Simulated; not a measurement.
# HfAl3N: what a guessed cell relaxes into, part 2 of 2

Aim: relax a trial structure of HfAl3N and see where it ends.

DFT PBE, scalar-relativistic, plane waves, PAW.

### 4 Full relaxation

The end of the coarse run is made exact in the group found at a tolerance of 0.06 Å and reduced to its primitive cell.

Input file input.yaml:

```yaml
crystal:
  lattice:
    - [5.2640422195, 0.0, 0.0]
    - [0.0, 5.2640422195, 0.0]
    - [0.0, 0.0, 5.2640422195]
  atoms:
    - { symbol: Hf, position: [0.5, 0.5, 0.5] }
    - { symbol: Al, position: [0.0, 0.5, 0.5] }
    - { symbol: Al, position: [0.5, 0.5, 0.0] }
    - { symbol: Al, position: [0.5, 0.0, 0.5] }
    - { symbol: "N", position: [0.0, 0.0, 0.0] }
basis:
  ecutwfc: 420
kpoints:
  mp_grid: { grid: [8, 8, 8] }
hamiltonian:
  xc: pbe
scf:
  occupations: { method: gaussian, width: 0.1 }
output:
  forces: true
  stress: true
  eigenvalues: true
relax:
  adjacent_minimum: "off"
  f_tol: 0.01
  max_steps: 80
  cell: { stress_tol: 0.05 }
```

Started as:

```bash
$ dft run input.yaml --threads 1 --pin off --max-ram 2560MiB --backend cpu --events-out ev --progress --plain --runs-dir out
```

Output, shortened:

```text
Warning: RAYON_NUM_THREADS=1 ignored (pool sized by the plan → 1); use --threads N
[...]
Pseudopotentials: kind: paw
Pseudopotential: Hf, paw, valence charge 26, recommended cutoff 420 eV (normal), Hf.paw
Pseudopotential: Al, paw, valence charge 3, recommended cutoff 420 eV (normal), Al.paw
Pseudopotential: N, paw, valence charge 5, recommended cutoff 420 eV (normal), N.paw
Functional definition: PBE
[...]
Crystal: 5 atoms, lattice volume = 145.867 Å³
[...]
  cell:  # Å, volume = 145.8673 Å³
    - [5.2640422195, 0.0, 0.0]
    - [0.0, 5.2640422195, 0.0]
    - [0.0, 0.0, 5.2640422195]
  atoms:
    - { symbol: Hf, position: [0.5000000000000001, 0.5000000000000001, 0.5000000000000001] }
    - { symbol: Al, position: [0.0, 0.5000000000000001, 0.5000000000000001] }
    - { symbol: Al, position: [0.5000000000000001, 0.5000000000000001, 0.0] }
    - { symbol: Al, position: [0.5000000000000001, 0.0, 0.5000000000000001] }
    - { symbol: N, position: [0.0, 0.0, 0.0] }
```

Run time: 20 s. Hardware: 1 thread of Intel Xeon at 2.70GHz, shared host; peak memory 0.47 GiB.

The steps of the relaxation:

```
step  E - E(step 1) (eV/cell)  largest force component (eV/Å)  pressure (GPa)  volume (Å³)
   1                   0.0000                          0.0000           -0.04       145.87
   2                   0.0000                          0.0000           -0.04       145.87
```

Step 1 is the start. Step 2 repeats the geometry before it on a plane-wave basis chosen anew for that cell, so its energy need not be comparable with the rows above.

|  | before | after | change |
| --- | --- | --- | --- |
| a (Å) | 5.264 | 5.264 | 0.0 % |
| b (Å) | 5.264 | 5.264 | 0.0 % |
| c (Å) | 5.264 | 5.264 | 0.0 % |
| volume (Å³/atom) | 29.17 | 29.17 | 0.0 % |
| shortest distance (Å) | 2.632 | 2.632 | 0.0 % |
| space group (0.01 Å) | Pm-3m | Pm-3m | same |

Forces and stress were held to the start's 48 operations: a distortion of lower symmetry was not tested.

### 5 A further run, with the input changed

input.yaml, as its differences from that of step 4:

```diff
@@ -14,3 +14,3 @@
 kpoints:
-  mp_grid: { grid: [8, 8, 8] }
+  mp_grid: { grid: [0, 8, 8] }
 hamiltonian:
@@ -19,6 +19,7 @@
   occupations: { method: gaussian, width: 0.1 }
+  max_iter: 100
 output:
   forces: true
+  eigenvalues: true
   stress: true
-  eigenvalues: true
 relax:
```

Started as:

```bash
$ dft run input.yaml --threads 1 --pin off --max-ram 2560MiB --backend cpu --events-out ev --progress --plain --runs-dir out
```

Output:

```text
Error: invalid value for `kpoints.mp_grid.grid`: each dimension must be in 1..=255
```

Run time: 0.12 s. Hardware: 1 thread of Intel Xeon at 2.70GHz, shared host; peak memory 0.085 GiB.

### 6 Reading the log

The run ended at the input check. Its message: «invalid value for `kpoints.mp_grid.grid`: each dimension must be in 1..=255»

Look at the input: kpoints.mp_grid.grid is [0, 8, 8]. No mesh follows from the k-point block as it stands.

What to do: set kpoints.mp_grid.grid to [8, 8, 8].

### 7 Summary of results

The summary covers parts 1 to 2. Changes of volume or cell count from the first structure of part 1.

| quantity | value |
| --- | --- |
| symmetry at the end (tolerance 0.05 Å) | space group Pm-3m (No. 221) |
| conventional cell | a = 5.264 Å, b = 5.264 Å, c = 5.264 Å, α = 90.00°, β = 90.00°, γ = 90.00° |
| volume | 29.17 Å³/atom |
| energy over the elements (uncorrected; H, N, O, F and Cl as molecules) | +2.19 eV/atom |
| gap on the mesh | none (metal) |

What this shows: The symmetry goes from space group Pmmm (No. 47) to space group Pm-3m (No. 221), and the volume per atom grows by 110.9 % from the first guess. The formation energy is positive, so the separate elements lie lower. No finished test with a distortion of lower symmetry is shown, so the end may be a saddle point. Spin-orbit coupling is left out for Hf.
